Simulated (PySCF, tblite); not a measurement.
**C4H5BrFGe radical: geometry, infrared bands and EPR parameters**

Aim: predict the infrared bands and EPR parameters of C4H5BrFGe radical (`FC1=[C][CH2][GeH2][C@H]1Br`).

Programs: tblite 0.8.0 and PySCF 2.14.0, with density-fitted response routines of our own. Each step states its level of theory. These are calculated values for one molecule in the gas phase, unless marked as measured. Atoms count from 0, in the outputs and in this text.

### Step 1. The starting structure

12 atoms, charge 0, multiplicity 2; geometry from: force field or distance geometry start.

Bonds of the start (Å): F0–C1 1.38, C1–C2 1.33, C2–C3 1.51, C3–Ge4 1.92, Ge4–C5 1.92, C5–Br6 1.94, C5–C1 1.49, C3–H7 1.10, C3–H8 1.11, Ge4–H9 1.55, Ge4–H10 1.56, C5–H11 1.11.

### Step 2. Optimising the geometry with GFN2-xTB

What the job is given:

```
{"job": {"kind": "relax", "xc": "GFN2-xTB", "basis": "xTB"}, "charge": 0, "multiplicity": 2}
F      2.090200    -1.589000     1.089100
C      1.008700    -0.923600     0.559900
C     -0.175800    -1.528200     0.516300
C     -1.339100    -0.763900    -0.080500
Ge    -0.598600     0.922800    -0.604400
C      1.152300     0.465900     0.039900
Br     1.670700     1.678000     1.461100
H     -1.738800    -1.308300    -0.946400
H     -2.119900    -0.623200     0.696800
H     -1.236300     2.098700     0.179000
H     -0.606600     1.078100    -2.155400
H      1.894400     0.492000    -0.781400
```

On the command line:

```sh
$ OMP_NUM_THREADS=1 python probes_run.py task.json out
```

One launch serves the whole session: the jobs run in the order shown.

The log of the run:

```text
step      E/eV     max force
  0    -590.57252    2.373
  1    -590.80505    1.249
  2    -590.85876    1.029
  3    -590.88165    0.509
  4    -590.90484    0.546
  5    -590.95611    0.693
  6    -590.97383    0.385
  7    -590.98342    0.227
  8    -590.98707    0.174
  9    -590.98957    0.160
 10    -590.99092    0.090
 11    -590.99202    0.088
 12    -590.99319    0.145
 13    -590.99439    0.141
 14    -590.99526    0.083
 15    -590.99577    0.079
 16    -590.99611    0.071
 17    -590.99641    0.061
 18    -590.99667    0.050
 19    -590.99690    0.047
 20    -590.99709    0.054
 21    -590.99729    0.046
 22    -590.99748    0.046
 23    -590.99765    0.038
 24    -590.99781    0.044
 25    -590.99796    0.040
 26    -590.99813    0.050
 27    -590.99832    0.057
 28    -590.99854    0.044
 29    -590.99875    0.044
 30    -590.99896    0.038
 31    -590.99920    0.043
 32    -590.99950    0.060
 33    -590.99990    0.083
 34    -591.00035    0.079
 35    -591.00078    0.059
 36    -591.00120    0.063
 37    -591.00171    0.064
 38    -591.00233    0.090
 39    -591.00300    0.081
 40    -591.00363    0.077
 41    -591.00423    0.084
 42    -591.00487    0.072
 43    -591.00557    0.081
 44    -591.00618    0.073
 45    -591.00662    0.058
 46    -591.00699    0.057
 47    -591.00744    0.088
 48    -591.00795    0.086
 49    -591.00830    0.080
 50    -591.00858    0.040
 51    -591.00869    0.026
 52    -591.00877    0.024
 53    -591.00887    0.036
 54    -591.00901    0.042
 55    -591.00911    0.035
 56    -591.00918    0.020
 57    -591.00921    0.017
 58    -591.00924    0.014
 59    -591.00926    0.014
 60    -591.00928    0.010
 61    -591.00929    0.006
```

Hardware: 1 thread of Arm Neoverse V1, shared host.

Along the way: (not every step is listed)

```tsv
step	energy from step 0 (eV)	largest force (eV/Å)
0	0.0000	2.3732
1	-0.2325	1.2494
2	-0.2862	1.0294
3	-0.3091	0.5086
4	-0.3323	0.5456
5	-0.3836	0.6927
6	-0.4013	0.3853
7	-0.4109	0.2267
8	-0.4145	0.1741
12	-0.4207	0.1453
16	-0.4236	0.0712
20	-0.4246	0.0539
24	-0.4253	0.0437
28	-0.4260	0.0442
32	-0.4270	0.0599
36	-0.4287	0.0625
40	-0.4311	0.0772
44	-0.4337	0.0725
48	-0.4354	0.0861
52	-0.4362	0.0243
56	-0.4367	0.0200
57	-0.4367	0.0171
58	-0.4367	0.0139
59	-0.4367	0.0137
60	-0.4368	0.0102
61	-0.4368	0.0062
```

Close pairs (by a distance rule), those that changed most:

```tsv
bond	before (Å)	after (Å)	change (Å)
C3–Ge4	1.915	2.042	+0.127
Ge4–C5	1.921	2.003	+0.082
C2–C3	1.514	1.445	-0.070
Ge4–H10	1.559	1.513	-0.046
Ge4–H9	1.550	1.508	-0.043
C5–Br6	1.938	1.980	+0.042
F0–C1	1.376	1.345	-0.031
C1–C2	1.331	1.306	-0.024
```

The final coordinates are the input of the step that follows.

### Step 3. Harmonic vibrations with GFN2-xTB

What the job is given:

```
{"job": {"kind": "ir", "xc": "GFN2-xTB", "basis": "xTB"}, "charge": 0, "multiplicity": 2}
F      2.148435    -1.614459     0.796810
C      1.020989    -0.971402     0.444097
C     -0.173656    -1.497771     0.399769
C     -1.387700    -0.811164     0.022856
Ge    -0.611475     0.932973    -0.700951
C      1.183164     0.478657     0.064568
Br     1.423998     1.594687     1.682272
H     -1.947107    -1.343418    -0.746593
H     -2.045257    -0.641840     0.876457
H     -1.117981     2.231796    -0.127205
H     -0.575304     1.003469    -2.211686
H      2.083093     0.637786    -0.526422
```

The log of the run:

```text
mode    cm-1     km/mol
  1      44.0      1.16
  2     120.1      0.49
  3     138.4      1.90
  4     229.9      4.44
  5     290.5     11.38
  6     332.9      1.52
  7     384.4     14.71
  8     429.1      0.83
  9     466.1      6.02
 10     511.2      4.07
 11     545.9    106.25
 12     607.1     22.65
 13     614.8     27.73
 14     670.2     16.58
 15     758.5     43.83
 16     780.7    141.20
 17     845.3     36.73
 18    1036.9     17.44
 19    1045.3      3.74
 20    1059.0     64.28
 21    1109.9      4.23
 22    1127.7     37.82
 23    1161.1    178.47
 24    1412.5     11.05
 25    1745.7     16.72
 26    1880.3    189.58
 27    1980.0    463.37
 28    2951.5     15.23
 29    2965.8      5.39
 30    2972.8      6.90
```

The strongest bands and the atoms that carry them (share of the mass-weighted mode):

```tsv
cm⁻¹	km/mol	atoms
546	106.2	H10 46 %, H9 26 %
758	43.8	H7 32 %, H8 31 %, C3 25 %
781	141.2	H9 47 %, H10 46 %
1059	64.3	C1 31 %, H8 24 %, C2 16 %, C5 13 %
1128	37.8	H11 69 %, C1 12 %
1161	178.5	C1 30 %, H11 24 %, C2 15 %, F0 10 %
1880	189.6	H10 65 %, H9 34 %
1980	463.4	H9 65 %, H10 34 %
```

### Step 4. EPR parameters: B3LYP/def2-TZVP-core+pcH-1

Same as in step 3 but for these lines:

```diff
@@ -1,2 +1,2 @@
-{"job": {"kind": "ir", "xc": "GFN2-xTB", "basis": "xTB"}, "charge": 0, "multiplicity": 2}
+{"job": {"kind": "epr", "basis": "pcH-1"}, "charge": 0, "multiplicity": 2}
 F      2.148435    -1.614459     0.796810
```

Method: UKS B3LYP, def2-TZVP-core on Br Ge, pcH-1 on C F H, non-relativistic, mean-field spin-orbit, GIAO.

The log of the run:

```text
UKS, coarse grid
  cycle   1  E = -4906.30729307  |g| = 2.06e+00
  cycle   2  E = -4906.23097287  |g| = 1.13e+00
  cycle   3  E = -4906.33765762  |g| = 6.62e-01
  cycle   4  E = -4906.43725743  |g| = 1.47e-01
  cycle   5  E = -4906.44584849  |g| = 5.28e-02
  cycle   6  E = -4906.44709391  |g| = 1.14e-02
  cycle   7  E = -4906.44714749  |g| = 5.07e-03
  cycle   8  E = -4906.44716295  |g| = 1.64e-03
  cycle   9  E = -4906.44716786  |g| = 8.13e-04
UKS, final grid
  cycle   1  E = -4906.44720453  |g| = 6.44e-04
  cycle   2  E = -4906.44720498  |g| = 7.01e-04
  cycle   3  E = -4906.44720529  |g| = 2.73e-04
  cycle   4  E = -4906.44720543  |g| = 2.44e-04
  cycle   5  E = -4906.44720553  |g| = 7.23e-05
  cycle   6  E = -4906.44720554  |g| = 4.36e-05
  cycle   7  E = -4906.44720554  |g| = 1.19e-05
E = -4906.44720554 Eh   <S^2> = 0.7592 (exact 0.7500)
g shifts (ppm)      1          2          3
  rmc          -162       -162       -162
  gc              9         27         10
  oz_so       -3987      -1819       1991
  total       -4140      -1953       1839
hyperfine (MHz)  atom isotope    a_iso     a_fc   dipolar eigenvalues
    0   19F      61.95      61.35    -58.01     -8.45     66.46
    1   13C      -5.29      -5.21    -21.72     -2.46     24.18
    2   13C     333.91     334.38    -75.70    -55.58    131.29
    3   13C       9.94       9.96     -5.67     -4.77     10.43
    4  73Ge     -50.83     -51.39    -10.14      4.83      5.30
    5   13C      41.75      41.67     -4.31     -3.55      7.86
    6  79Br     -11.97     -11.22    -20.88     -1.52     22.39
    7    1H      34.45      34.46     -6.13     -5.28     11.40
    8    1H      14.69      14.70     -6.05     -4.32     10.37
    9    1H      30.95      30.93     -1.89     -0.22      2.11
   10    1H      14.35      14.34     -1.93     -0.57      2.49
   11    1H       3.10       3.07     -2.81     -1.15      3.96
```

Wall time 6.1 min (1 thread of Arm Neoverse V1, shared host); peak memory 1.5 GiB.

Principal g values 1.99818, 2.00037, 2.00416; g(iso) = 2.00090, against 2.00232 for a free electron.

Hyperfine couplings, nucleus by nucleus at this fixed geometry (no averaging over rotations):

```tsv
nuclei	isotope	a(iso) (MHz)	a(iso) (G, at g = 2.0023)	largest dipolar term (MHz)
C2	13C	333.9	119.1	131.3
F0	19F	62.0	22.1	66.5
Ge4	73Ge	-50.8	-18.1	-10.1
C5	13C	41.7	14.9	7.9
H7	1H	34.5	12.3	11.4
H9	1H	30.9	11.0	2.1
H8	1H	14.7	5.2	10.4
H10	1H	14.4	5.1	2.5
Br6	79Br	-12.0	-4.3	22.4
C3	13C	9.9	3.5	10.4
C1	13C	-5.3	-1.9	24.2
H11	1H	3.1	1.1	4.0
```

Mulliken spin populations:

```tsv
atom	value (e)
F0	0.00
C1	-0.09
C2	0.92
C3	-0.03
Ge4	0.11
C5	0.05
Br6	0.00
H7	0.01
H8	0.00
H9	0.02
H10	0.01
H11	0.00
```

In first order the couplings over 0.8 MHz of 19F, 1H, 79Br give 256 distinct lines over 69.7 G.

The fields below are evaluated on a grid from the run's orbitals.

ELF in a plane through or near 6 of the atoms.

Values, 10 rows by 14 columns:
```
0.00 0.00 0.00 0.00 0.00 0.00 0.00 0.00 0.00 0.00 0.00 0.00 0.00 0.00
0.00 0.00 0.00 0.00 0.00 0.00 0.07 0.21 0.08 0.00 0.00 0.00 0.00 0.00
0.00 0.00 0.06 0.38 0.66 0.08 0.42 0.89 0.67 0.07 0.03 0.01 0.00 0.00
0.00 0.01 0.37 0.84 0.38 0.43 0.83 0.26 0.74 0.50 0.93 0.77 0.03 0.00
0.00 0.00 0.11 0.39 0.26 0.35 0.54 0.48 0.65 0.49 0.97 0.82 0.04 0.00
0.00 0.00 0.01 0.08 0.60 0.25 0.75 0.26 0.38 0.74 0.25 0.03 0.00 0.00
0.00 0.00 0.01 0.04 0.46 0.58 0.84 0.44 0.72 0.17 0.16 0.01 0.00 0.00
0.00 0.00 0.01 0.02 0.02 0.02 0.08 0.32 0.50 0.38 0.09 0.01 0.00 0.00
0.00 0.00 0.00 0.00 0.00 0.00 0.01 0.08 0.14 0.09 0.01 0.00 0.00 0.00
0.00 0.00 0.00 0.00 0.00 0.00 0.00 0.00 0.00 0.00 0.00 0.00 0.00 0.00
```
The map spans 9.5 Å across and 9.5 Å up, centred on the molecule. Atoms in the plane (x, y in Å): F0 (-2.2, 1.7), C1 (-1.0, 1.0), C2 (0.2, 1.6), Ge4 (0.7, -1.1), C5 (-1.2, -0.5), H7 (2.2, 1.1).

On the surface of density 0.002 e/bohr³ the electrostatic potential runs from -0.91 V near F0 to 1.54 V near Ge4.

The spin density lies nearest to C2 70 %; C1 7 % (both signs).

### Step 5. Outcome

| quantity | value |
| --- | --- |
| strongest single infrared mode (GFN2-xTB) | 1980 cm⁻¹, 463 km/mol |
| zero-point energy (GFN2-xTB) | 43.2 kcal/mol |
| g(iso) (B3LYP) | 2.00090 |
| ⟨S²⟩ | 0.759 (exact 0.75) |
| largest a(iso) | 13C on C2, 333.9 MHz |
| potential on the surface of density 0.002 e/bohr³, 1st and 99th percentile | -0.91 V and 1.54 V |

**Reading.** Over 61 steps the energy fell by 0.437 eV; of the close pairs, C3–Ge4 changed most, 1.915 to 2.042 Å. No mode is imaginary among the 30: a minimum at this level. The strongest single mode, at 1980 cm⁻¹, moves mainly H9 and H10. Unscaled tight-binding wavenumbers are off by several per cent, some by more. Its intensities can rank the bands wrongly. C2 carries the largest spin population, 0.92 e. The isotropic g lies 1.4 ppt below the free-electron value. The hyperfine terms hold no scalar relativity, which the heavier nuclei need. The conformer search found further structures of the same energy, which may be mirror or relabelled copies of this one.
